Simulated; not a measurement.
# Al2GaN3: a trial structure relaxed, part 2 of 3

The task: take a trial cell of Al2GaN3 to zero force and stress.

DFT PBE, scalar-relativistic, plane waves, PAW. Earlier steps stand in the parts before.

## (4) Coarse relaxation

The input, input.yaml:

```yaml
crystal:
  lattice:
    - [2.07315413, 1.1969361, 6.10663896]
    - [-2.07315413, 1.1969361, 6.10663896]
    - [0.0, -2.39387219, 6.10663896]
  atoms:
    - { symbol: Al, position: [0.7693458, 0.7693458, 0.7693458] }
    - { symbol: Al, position: [0.2306542, 0.2306542, 0.2306542] }
    - { symbol: Ga, position: [0.5, 0.5, 0.5] }
    - { symbol: "N", position: [0.5, 0.5, 0.0] }
    - { symbol: "N", position: [0.0, 0.5, 0.5] }
    - { symbol: "N", position: [0.5, 0.0, 0.5] }
basis:
  ecutwfc: 420
kpoints:
  mp_grid: { grid: [6, 6, 6] }
hamiltonian:
  xc: pbe
scf:
  occupations: { method: gaussian, width: 0.1 }
  lower_state_search: "off"
output:
  forces: true
  stress: true
  eigenvalues: true
relax:
  adjacent_minimum: "off"
  f_tol: 0.04
  max_steps: 70
  cell: { stress_tol: 0.4 }
```

The run is started by

```sh
> dft run input.yaml --threads 1 --pin off --max-ram 2560MiB --backend cpu --events-out ev --progress --plain --runs-dir out
```

The log of the run:

```text
Warning: RAYON_NUM_THREADS=1 ignored (pool sized by the plan → 1); use --threads N
basis.fft_grid_basis auto: the FFT boxes are laid along the combinations [[1, 0, -1], [0, 1, -1], [0, 0, 1]] of the cell's own vectors, 4.146, 4.146 and 6.559 Å long. The dense box has 30×30×45 points. Along the cell's own vectors, as sized, it would have 45×45×45, 2.25 times as many. Of the 12 symmetry operations that the crystal satisfies within crystal.symmetry.tolerance (time reversal apart; of a slab, those that keep its plane) the dense box along the cell's own vectors carries 12, and the one as laid loses 8 of those. basis.fft_grid_basis: typed keeps the cell's own vectors: state it where this run's energies or levels are differenced outside the engine with another run's, or held beside a run that keeps those vectors.
Engine: dft, aarch64-unknown-linux-gnu
Pseudopotentials: kind: paw
Pseudopotential: Al, paw, valence charge 3, recommended cutoff 420 eV (normal), Al.paw
Pseudopotential: Ga, paw, valence charge 13, recommended cutoff 420 eV (normal), Ga.paw
Pseudopotential: N, paw, valence charge 5, recommended cutoff 420 eV (normal), N.paw
Functional definition: PBE
  parameter kappa = 0.804
  parameter beta = 0.06672455060314922
  exchange = pbe_x(kappa = kappa, mu = beta*pi^2/3)
  correlation = pbe_c(beta = beta)
Crystal: 6 atoms, lattice volume = 90.919 Å³
Basis set: ecut = 420 eV, 1749 PW (Γ), FFT grids on a1−a3, a2−a3, a3, exchange–correlation on 60×60×90 points (8 copies of the dense FFT grid, shifted against one another)
Bands: 23, of which v1, the nominal top of the filled ones, is band 17 counted from 1 (16 counted from 0)
Symmetry: 12 space group operations
Space group: R-3m (ITA 166), of the structure as read, at distance tolerance 4.5e-5 Å
k-points: 32 of 216
Non-local potential: Al, projectors of the file, l = 0: 2, l = 1: 2, l = 2: 1
Non-local potential: Ga, projectors of the file, l = 0: 2, l = 1: 2, l = 2: 3, l = 3: 1
Non-local potential: N, projectors of the file, l = 0: 2, l = 1: 2, l = 2: 1
PAW form: soft (Blöchl's): semilocal exchange-correlation on the pseudo side does not see the compensation charge
PAW one-centre angular grid: Al, 110 points (default); XC on 64 Gauss nodes
PAW one-centre angular grid: Ga, 590 points (default); XC on 64 Gauss nodes
PAW one-centre angular grid: N, 110 points (default); XC on 64 Gauss nodes
Initial density: superposition of atomic densities (neutral atoms: chi_scale 0, normalization atom), corrected by the library's trained network
Initial wavefunctions: pseudopotential atomic-orbital guess
Functional: x = pbe(κ = 0.804, μ = 0.2195149727645171), c = pbe(β = 0.06672455060314922)
SCF iter   1: F=—  HF=-6001.557280 eV  |F-HF|=—  |Δ(HF+E_count)|=         —  Δρ=7.85e-3  dr2=1.03e-1  ethr=1.77e-3  ⟨swp⟩=5.7  Hψ=3440  notcnv=0
preconditioner: auto → LDOS  [metal: Δε(μ)=0.012 eV  Ē_g=11.017 eV  σ=0.100 eV  W_gap=0.07  n_scr=22 (ndim 8)  ℏωp=22.7 eV  f_vac=0.012  D(μ)=7.20/eV (n_scr^D=90)  β→1.0]
SCF iter   2: F=—  HF=-6001.544667 eV  |F-HF|=—  |Δ(HF+E_count)|=   1.26e-2  Δρ=2.25e-3  dr2=5.49e-3  ethr=3.04e-4  ⟨swp⟩=1.2  Hψ=1000  notcnv=0
SCF iter   3: F=—  HF=-6001.545834 eV  |F-HF|=—  |Δ(HF+E_count)|=   1.17e-3  Δρ=1.50e-3  dr2=1.65e-3  ethr=1.62e-5  ⟨swp⟩=2.2  Hψ=1192  notcnv=0
SCF iter   4: F=—  HF=-6001.544845 eV  |F-HF|=—  |Δ(HF+E_count)|=   9.89e-4  Δρ=4.94e-4  dr2=1.27e-4  ethr=4.85e-6  ⟨swp⟩=2.0  Hψ=1164  notcnv=0
SCF iter   5: F=—  HF=-6001.544772 eV  |F-HF|=—  |Δ(HF+E_count)|=   7.27e-5  Δρ=1.14e-4  dr2=8.12e-6  ethr=3.74e-7  ⟨swp⟩=2.0  Hψ=1074  notcnv=0
SCF iter   6: F=—  HF=-6001.544801 eV  |F-HF|=—  |Δ(HF+E_count)|=   2.96e-5  Δρ=1.89e-5  dr2=3.10e-7  ethr=2.39e-8  ⟨swp⟩=2.0  Hψ=1199  notcnv=0
SCF iter   7: F=-6001.544802 eV  HF=-6001.544802 eV  |F-HF|=1.09e-9  |Δ(HF+E_count)|=   7.88e-8  Δρ=2.27e-6  dr2=5.46e-9  ethr=2.94e-10  ⟨swp⟩=7.3  Hψ=3113  notcnv=0
SCF 1 converged in 7 iterations: F = -6001.544802 eV  dr2 = 5.46e-9
relax step   1: F+E_penalty+E_count = -6001.54480154 eV  Δ(F+E_penalty+E_count) = +0.000e0 eV  max|allowed force component| = 3.484e0 eV/Å  Δτ_max = 0.0000 Å  P = -12.004 GPa  Ω = 90.919 Å³  (7 SCF iters, dr2 threshold 1.00e-7 eV, accepted)
Crystal: 6 atoms, lattice volume = 85.777 Å³
Basis set: ecut = 420 eV, 1657 PW (Γ), FFT grids on a1−a3, a2−a3, a3, exchange–correlation on 60×60×90 points (8 copies of the dense FFT grid, shifted against one another)
Initial density: handed on by an earlier stage of this run
Initial wavefunctions: those handed on with the density
SCF iter   1: F=—  HF=-6003.070718 eV  |F-HF|=—  |Δ(HF+E_count)|=         —  Δρ=2.38e-2  dr2=1.40e0  ethr=3.10e-3  ⟨swp⟩=6.9  Hψ=3611  notcnv=0
preconditioner: auto → Kerker (q_TF=auto, 2.338 Å⁻¹)  [metal: Δε(μ)=0.009 eV  Ē_g=11.284 eV  σ=0.100 eV  W_gap=0.05  n_scr=22 (ndim 8)  ℏωp=23.4 eV  f_vac=0.003  D(μ)=3.43/eV (n_scr^D=28)]
SCF iter   2: F=—  HF=-6002.946154 eV  |F-HF|=—  |Δ(HF+E_count)|=   1.25e-1  Δρ=1.13e-2  dr2=3.74e-1  ethr=3.10e-3  ⟨swp⟩=1.0  Hψ=993  notcnv=0  defer=1
SCF iter   3: F=—  HF=-6002.905496 eV  |F-HF|=—  |Δ(HF+E_count)|=   4.07e-2  Δρ=3.27e-3  dr2=9.41e-3  ethr=1.10e-3  ⟨swp⟩=3.0  Hψ=1273  notcnv=0  defer=34
SCF iter   4: F=—  HF=-6002.897224 eV  |F-HF|=—  |Δ(HF+E_count)|=   8.27e-3  Δρ=1.43e-3  dr2=3.39e-3  ethr=2.77e-5  ⟨swp⟩=2.5  Hψ=1593  notcnv=0  defer=38
SCF iter   5: F=—  HF=-6002.896916 eV  |F-HF|=—  |Δ(HF+E_count)|=   3.08e-4  Δρ=5.14e-4  dr2=2.03e-4  ethr=9.97e-6  ⟨swp⟩=2.2  Hψ=1175  notcnv=0  defer=38
SCF iter   6: F=—  HF=-6002.896985 eV  |F-HF|=—  |Δ(HF+E_count)|=   6.83e-5  Δρ=1.69e-4  dr2=3.66e-5  ethr=5.97e-7  ⟨swp⟩=2.1  Hψ=1147  notcnv=0  defer=38
SCF iter   7: F=—  HF=-6002.897018 eV  |F-HF|=—  |Δ(HF+E_count)|=   3.31e-5  Δρ=4.45e-5  dr2=3.99e-6  ethr=1.08e-7  ⟨swp⟩=3.0  Hψ=1357  notcnv=0  defer=39
SCF iter   8: F=-6002.897020 eV  HF=-6002.897020 eV  |F-HF|=8.30e-8  |Δ(HF+E_count)|=   2.05e-6  Δρ=1.54e-5  dr2=3.76e-7  ethr=1.76e-9  ⟨swp⟩=9.8  Hψ=3727  notcnv=0
SCF 2 converged in 8 iterations: F = -6002.897020 eV  dr2 = 3.76e-7
relax step   2: F+E_penalty+E_count = -6002.89701971 eV  Δ(F+E_penalty+E_count) = -1.352e0 eV  max|allowed force component| = 3.197e0 eV/Å  Δτ_max = 0.0936 Å  P = -7.681 GPa  Ω = 85.777 Å³  energy of the carried Pulay correction = +9.783e-3 eV  (8 SCF iters, dr2 threshold 6.00e-7 eV, accepted)
Crystal: 6 atoms, lattice volume = 82.152 Å³
Basis set: ecut = 420 eV, 1561 PW (Γ), FFT grids on a1−a3, a2−a3, a3, exchange–correlation on 60×60×90 points (8 copies of the dense FFT grid, shifted against one another)
iter 1 solved again at ethr=2.62e-3 eV; its pass at ethr=3.10e-3 eV (dr2=8.91e-1 eV) is discarded
SCF iter   1: F=—  HF=-6004.292561 eV  |F-HF|=—  |Δ(HF+E_count)|=         —  Δρ=2.62e-2  dr2=8.90e-1  ethr=2.62e-3  ⟨swp⟩=1.0  Hψ=5218  notcnv=0
preconditioner: auto → Kerker (q_TF=auto, 2.355 Å⁻¹)  [metal: Δε(μ)=0.110 eV  Ē_g=11.618 eV  σ=0.100 eV  W_gap=0.50  n_scr=22 (ndim 8)  ℏωp=23.9 eV  f_vac=0.004  D(μ)=1.28/eV (n_scr^D=2)]
SCF iter   2: F=—  HF=-6004.130514 eV  |F-HF|=—  |Δ(HF+E_count)|=   1.62e-1  Δρ=1.21e-2  dr2=2.93e-1  ethr=2.62e-3  ⟨swp⟩=2.2  Hψ=946  notcnv=0
SCF iter   3: F=—  HF=-6004.068079 eV  |F-HF|=—  |Δ(HF+E_count)|=   6.24e-2  Δρ=4.01e-3  dr2=2.19e-2  ethr=8.60e-4  ⟨swp⟩=2.8  Hψ=1643  notcnv=0  defer=22
SCF iter   4: F=—  HF=-6004.058631 eV  |F-HF|=—  |Δ(HF+E_count)|=   9.45e-3  Δρ=2.44e-3  dr2=1.14e-2  ethr=6.45e-5  ⟨swp⟩=2.6  Hψ=1494  notcnv=0  defer=35
SCF iter   5: F=—  HF=-6004.055141 eV  |F-HF|=—  |Δ(HF+E_count)|=   3.49e-3  Δρ=9.37e-4  dr2=2.12e-3  ethr=3.36e-5  ⟨swp⟩=2.5  Hψ=1146  notcnv=0  defer=35
SCF iter   6: F=—  HF=-6004.054501 eV  |F-HF|=—  |Δ(HF+E_count)|=   6.40e-4  Δρ=2.46e-4  dr2=1.02e-4  ethr=6.25e-6  ⟨swp⟩=2.1  Hψ=1185  notcnv=0  defer=35
SCF iter   7: F=—  HF=-6004.054476 eV  |F-HF|=—  |Δ(HF+E_count)|=   2.47e-5  Δρ=8.82e-5  dr2=1.20e-5  ethr=3.00e-7  ⟨swp⟩=2.0  Hψ=1036  notcnv=0  defer=34
SCF iter   8: F=—  HF=-6004.054479 eV  |F-HF|=—  |Δ(HF+E_count)|=   2.84e-6  Δρ=2.81e-5  dr2=9.48e-7  ethr=3.53e-8  ⟨swp⟩=2.0  Hψ=1188  notcnv=0  defer=34
SCF iter   9: F=-6004.054480 eV  HF=-6004.054480 eV  |F-HF|=8.88e-8  |Δ(HF+E_count)|=   7.54e-7  Δρ=8.05e-6  dr2=7.49e-8  ethr=1.76e-9  ⟨swp⟩=11.2  Hψ=4403  notcnv=0
SCF 3 converged in 9 iterations: F = -6004.054480 eV  dr2 = 7.49e-8
relax step   3: F+E_penalty+E_count = -6004.05448000 eV  Δ(F+E_penalty+E_count) = -1.157e0 eV  max|allowed force component| = 6.274e-1 eV/Å  Δτ_max = 0.1587 Å  P = +1.773 GPa  Ω = 82.152 Å³  energy of the carried Pulay correction = +1.703e-2 eV  (9 SCF iters, dr2 threshold 6.00e-7 eV, accepted)
[... 13 lines left out ...]
relax step   4: F+E_penalty+E_count = -6004.22116488 eV  Δ(F+E_penalty+E_count) = -1.667e-1 eV  max|allowed force component| = 1.189e0 eV/Å  Δτ_max = 0.0001 Å  P = +4.827 GPa  Ω = 80.841 Å³  energy of the carried Pulay correction = +1.973e-2 eV  (8 SCF iters, dr2 threshold 6.00e-7 eV, accepted)
[... 12 lines left out ...]
relax step   5: F+E_penalty+E_count = -6004.34555763 eV  Δ(F+E_penalty+E_count) = -1.244e-1 eV  max|allowed force component| = 4.118e-1 eV/Å  Δτ_max = 0.1147 Å  P = +2.392 GPa  Ω = 79.379 Å³  energy of the carried Pulay correction = +2.278e-2 eV  (7 SCF iters, dr2 threshold 6.00e-7 eV, accepted)
[... 11 lines left out ...]
relax step   6: F+E_penalty+E_count = -6004.35840397 eV  Δ(F+E_penalty+E_count) = -1.285e-2 eV  max|allowed force component| = 5.237e-2 eV/Å  Δτ_max = 0.0082 Å  P = +0.107 GPa  Ω = 80.848 Å³  energy of the carried Pulay correction = +1.971e-2 eV  (6 SCF iters, dr2 threshold 6.00e-7 eV, accepted)
[... 9 lines left out ...]
relax step   7: F+E_penalty+E_count = -6004.35893891 eV  Δ(F+E_penalty+E_count) = -5.349e-4 eV  max|allowed force component| = 9.085e-3 eV/Å  Δτ_max = 0.0059 Å  P = -0.001 GPa  Ω = 80.781 Å³  energy of the carried Pulay correction = +1.985e-2 eV  (5 SCF iters, dr2 threshold 1.71e-7 eV, accepted)
Basis set: ecut = 420 eV, 1589 PW (Γ), FFT grids on a1−a3, a2−a3, a3, exchange–correlation on 60×60×80 points (8 copies of the dense FFT grid, shifted against one another)
Initial wavefunctions: pseudopotential atomic-orbital guess (no wavefunctions were taken with the density)
iter 1 solved again at ethr=1.31e-7 eV; its pass at ethr=3.10e-3 eV (dr2=4.45e-5 eV) is discarded
SCF iter   1: F=—  HF=-6004.359732 eV  |F-HF|=—  |Δ(HF+E_count)|=         —  Δρ=6.01e-4  dr2=1.62e-5  ethr=1.31e-7  ⟨swp⟩=3.1  Hψ=5501  notcnv=0
preconditioner: auto → none  [insulator: Δε(μ)=0.238 eV  Ē_g=11.621 eV  σ=0.100 eV  W_gap=0.67  n_scr=14 (ndim 8)  ℏωp=24.1 eV  f_vac=0.018  D(μ)=0.56/eV (n_scr^D=0)  ε∞_Penn≈5.3]
SCF iter   2: F=—  HF=-6004.360604 eV  |F-HF|=—  |Δ(HF+E_count)|=   8.72e-4  Δρ=3.06e-4  dr2=5.04e-6  ethr=4.76e-8  ⟨swp⟩=2.2  Hψ=1177  notcnv=0
SCF iter   3: F=—  HF=-6004.360878 eV  |F-HF|=—  |Δ(HF+E_count)|=   2.74e-4  Δρ=5.44e-5  dr2=1.02e-6  ethr=1.48e-8  ⟨swp⟩=2.0  Hψ=1270  notcnv=0
SCF iter   4: F=—  HF=-6004.360880 eV  |F-HF|=—  |Δ(HF+E_count)|=   2.06e-6  Δρ=1.16e-5  dr2=8.46e-8  ethr=3.00e-9  ⟨swp⟩=2.0  Hψ=1230  notcnv=0
SCF iter   5: F=—  HF=-6004.360880 eV  |F-HF|=—  |Δ(HF+E_count)|=   9.70e-8  Δρ=5.37e-6  dr2=7.52e-9  ethr=2.49e-10  ⟨swp⟩=2.1  Hψ=987  notcnv=0
SCF iter   6: F=-6004.360880 eV  HF=-6004.360880 eV  |F-HF|=1.80e-9  |Δ(HF+E_count)|=   3.78e-8  Δρ=1.34e-6  dr2=4.80e-10  ethr=1.13e-11  ⟨swp⟩=4.0  Hψ=2453  notcnv=0
SCF 8 converged in 6 iterations: F = -6004.360880 eV  dr2 = 4.80e-10
relax step   8: F+E_penalty+E_count = -6004.36088034 eV  Δ(F+E_penalty+E_count) = -1.941e-3 eV  max|allowed force component| = 9.761e-3 eV/Å  Δτ_max = 0.0000 Å  P = +0.035 GPa  Ω = 80.781 Å³  stress off target by 2.16e-1 GPa  SCF on the basis re-selected at this cell (its energy is not comparable with the rows above)  (6 SCF iters)
basis re-selected at this cell: Δ(F+E_penalty+E_count) = -1.941e-3 eV, ΔP = +0.036 GPa vs the last step (what re-selecting the basis moved, of the pressure what is left beyond the Pulay correction that the steps carried, after the strain that the cell walked since its last selection, with what the two solves' SCF thresholds leave and, on support functions, any second-order correction that the steps lacked; it is no measure of the basis error at this ecutwfc). The dense FFT grid was sized anew with the basis: this SCF ran on 30×30×40 points, the steps before it on 30×30×45, so part of this shift can come from that change (see relax.cell in the input reference). This SCF's stress stands 2.16e-1 GPa from its target on what of the cell is left free (relax.cell.stress_tol is 4.00e-1 GPa) and its largest allowed force component is 9.76e-3 eV/Å (relax.f_tol is 4.00e-2 eV/Å): within both
SCF converged after 6 iterations
Free energy (F): -6004.360880 eV
Harris-Foulkes:  -6004.360880 eV  (|F-HF|=1.80e-9)
Internal energy: -6004.358058 eV  (E = F + TS)
E sigma→0 (E₀):  -6004.359469 eV
Entropy (-TS):   -0.002822 eV (-0.470 meV/atom)
Fermi energy:    7.070229 eV
--- Per-component energies (eV) ---
  E_band       = -68.915389
  E_kinetic    = 539.274492
  E_local      = -2878.467915  (includes V_loc(G=0)·N_el)
  E_nonlocal   = 582.415023
  E_hartree    = 1247.478337
  E_xc         = -325.605719
  E_vxc        = -340.431638  (∫ρ·V_xc dr)
  E_paw        = -3298.942090  (= ΣΔE_a)
  E_vpaw       = -466.662412  (= ΣTr[D̂ρ^β])
  E_aug_tail   = 0.000116  (compensation charges beyond the density's cutoff)
  E_ewald      = -1870.510301
  E_smearing   = -0.002822  (= −TS)
  E_closure    = -0.000000  (closes the sum)
  Σ components = -6004.360880   (vs F -6004.360880, Δ=0.00e0)
--- Forces (eV/Å), atoms counted from 1 ---
  atom   1  Al     0.00000000     0.00000000     0.00976094
  atom   2  Al    -0.00000000    -0.00000000    -0.00976094
  atom   3  Ga     0.00000000     0.00000000    -0.00000000
  atom   4  N     -0.00000000     0.00000000    -0.00000000
  atom   5  N      0.00000000     0.00000000     0.00000000
  atom   6  N      0.00000000     0.00000000     0.00000000
  max |Σ_I F_I| component: 4.63e-18 eV/Å
--- Stress (GPa, compression-positive) ---
        0.160689       0.000000       0.000000
        0.000000       0.160689      -0.000000
        0.000000      -0.000000      -0.215957
  P = ⅓ Tr σ = 0.0351 GPa (0.351 kbar)
--- Band table (eV; the first three rows and the last of 32) ---
  k-point 0: bands = ["-10.4589", "-7.9251", "-7.9251", "-7.8996", "-7.8377", "-7.8377", "-5.2737", "-5.2737", "-1.7058", "-0.7871", "0.5499", "2.4478", "2.4478", "3.9622", "3.9622", "9.0404", "9.4213", "9.5084", "9.5084", "9.8027", "9.8027", "10.1101", "10.1101"]
  k-point 1: bands = ["-10.2769", "-7.9312", "-7.9256", "-7.8957", "-7.8382", "-7.8341", "-5.9827", "-5.3351", "-1.1440", "-0.5265", "1.0093", "2.4723", "2.7948", "3.3752", "3.8921", "7.3262", "8.6813", "8.7215", "8.9294", "9.3006", "9.9261", "11.1655", "11.3716"]
  k-point 2: bands = ["-9.7748", "-7.9445", "-7.9272", "-7.8893", "-7.8388", "-7.8268", "-7.1956", "-5.4507", "-0.5007", "0.3082", "1.6534", "2.3133", "3.2435", "3.2679", "4.3121", "5.4106", "7.3802", "7.4998", "8.2456", "8.2592", "9.9247", "11.4095", "12.8953"]
  k-point 31: bands = ["-10.3796", "-7.9213", "-7.9079", "-7.9079", "-7.8382", "-7.8382", "-5.3229", "-5.3229", "-2.8202", "-1.1579", "2.3887", "2.3887", "4.0329", "4.4739", "4.4739", "7.2899", "8.2901", "8.2901", "9.4237", "9.7981", "9.7981", "9.8519", "10.7668"]
--- Relaxed structure (7 steps of the walk, 7 accepted, 1 SCFs on fresh bases) ---
  F+E_penalty+E_count = -6004.36088034 eV   max|allowed force component| = 9.761e-3 eV/Å   (the final SCF, on the basis selected at the relaxed cell)
  cell:  # Å, volume = 80.7814 Å³
    - [2.1619371369081812, 1.2481949893266866, 4.989243137103994]
    - [-2.1619371369081812, 1.2481949893266866, 4.989243137103994]
    - [-6.02447303511225e-34, -2.496389974568275, 4.989243138125992]
  atoms:
    - { symbol: Al, position: [0.7617173547768683, 0.7617173547768683, 0.7617173547768684] }
    - { symbol: Al, position: [0.2382826452231313, 0.2382826452231313, 0.23828264522313133] }
    - { symbol: Ga, position: [0.49999999999999983, 0.49999999999999983, 0.4999999999999999] }
    - { symbol: N, position: [0.49999999999999994, 0.49999999999999994, 0.0] }
    - { symbol: N, position: [-5.551115123125783e-17, 0.49999999999999994, 0.49999999999999994] }
    - { symbol: N, position: [0.49999999999999994, -5.551115123125783e-17, 0.49999999999999994] }
```

Run time: 40 s. Hardware: 1 thread of Arm Neoverse V2, shared host; peak memory 0.38 GiB.

Relaxation path:

| step | E - E(step 1) (eV/cell) | largest force component (eV/Å) | pressure (GPa) | volume (Å³) |
| --- | --- | --- | --- | --- |
| 1 | 0.0000 | 3.4836 | -12.00 | 90.92 |
| 2 | -1.3522 | 3.1971 | -7.68 | 85.78 |
| 3 | -2.5097 | 0.6274 | 1.77 | 82.15 |
| 4 | -2.6764 | 1.1885 | 4.83 | 80.84 |
| 5 | -2.8008 | 0.4118 | 2.39 | 79.38 |
| 6 | -2.8136 | 0.0524 | 0.11 | 80.85 |
| 7 | -2.8141 | 0.0091 | 0.00 | 80.78 |
| 8 | -2.8161 | 0.0098 | 0.04 | 80.78 |

Step 1 is the start. Step 8 repeats the geometry before it on a plane-wave basis chosen anew for that cell, so its energy need not be comparable with the rows above.

Lengths and angles in the start's conventional setting:

|  | before | after | change |
| --- | --- | --- | --- |
| a (Å) | 4.146 | 4.324 | +4.3 % |
| b (Å) | 4.146 | 4.324 | +4.3 % |
| c (Å) | 18.320 | 14.968 | -18.3 % |
| volume (Å³/atom) | 15.15 | 13.46 | -11.2 % |
| shortest distance (Å) | 2.073 | 1.893 | -8.7 % |
| space group (0.01 Å) | R-3m | R-3m | same |

The run keeps the 12 symmetry operations of the start, so it could not have lowered the symmetry.

## (5) Spin check on a coarse mesh

The input, input.yaml:

```yaml
crystal:
  lattice:
    - [2.1619371369, 1.248194988, 4.9892431374]
    - [-2.1619371369, 1.248194988, 4.9892431374]
    - [0.0, -2.4963899759, 4.9892431374]
  atoms:
    - { symbol: Al, position: [0.7617173548, 0.7617173548, 0.7617173548] }
    - { symbol: Al, position: [0.2382826452, 0.2382826452, 0.2382826452] }
    - { symbol: Ga, position: [0.5, 0.5, 0.5] }
    - { symbol: "N", position: [0.5, 0.5, 0.0], spin: 1.0 }
    - { symbol: "N", position: [0.0, 0.5, 0.5], spin: 1.0 }
    - { symbol: "N", position: [0.5, 0.0, 0.5], spin: 1.0 }
basis:
  ecutwfc: 420
kpoints:
  mp_grid: { grid: [6, 6, 6] }
hamiltonian:
  xc: pbe
scf:
  occupations: { method: gaussian, width: 0.1 }
  lower_state_search: "off"
output:
  forces: true
  stress: true
  eigenvalues: true
  populations: true
magnetization:
  spin_polarized: true
```

The run is started by

```sh
> dft run input.yaml --threads 1 --pin off --max-ram 2560MiB --backend cpu --events-out ev --progress --plain --runs-dir out
```

The log of the run, cut to the lines that bear on the results:

```text
[...]
SCF converged after 16 iterations
Magnetization: 0.0000 μB (17.0000 up, 17.0000 down)
Absolute magnetization: 0.0000 μB (∫|ρ↑−ρ↓|, with the PAW one-centre terms)
Spin contamination: 0.0000 ħ² per cell (⟨S²⟩ above its minimum at these occupations)
[...]
       -0.000000      -0.000000      -0.216033
  P = ⅓ Tr σ = 0.0351 GPa (0.351 kbar)
--- Band table (eV; the first three rows and the last of 64) ---
[... band rows left out ...]
[...]
--- Löwdin populations: 6 sites ---
  site symbol       q [e]    m [muB]
     0     Al      2.2012    -0.0000
     1     Al      2.2012    -0.0000
     2     Ga     13.0630     0.0000
     3      N      5.4419     0.0000
     4      N      5.4419     0.0000
     5      N      5.4419     0.0000
  spilling = 0.006145 (of n_electrons = 34.000000)
```

Run time: 16 s. Hardware: 1 thread of Arm Neoverse V2, shared host; peak memory 0.42 GiB.

Per atom:

| atom | Löwdin electrons |
| --- | --- |
| Al1 | 2.20 |
| Al2 | 2.20 |
| Ga3 | 13.06 |
| N4 | 5.44 |
| N5 | 5.44 |
| N6 | 5.44 |

The Löwdin counts miss 0.21 of the 34 electrons, which the atomic orbitals do not span, so they are no charges.

The same cell is solved with trial moments on N. The largest site moment that stays is 0.00 μB and the cell's total 0.00 μB. The workflow keeps spin only above 0.25 μB on a site, so the next run goes without spin.

(Part 2 of 3 ends here.)
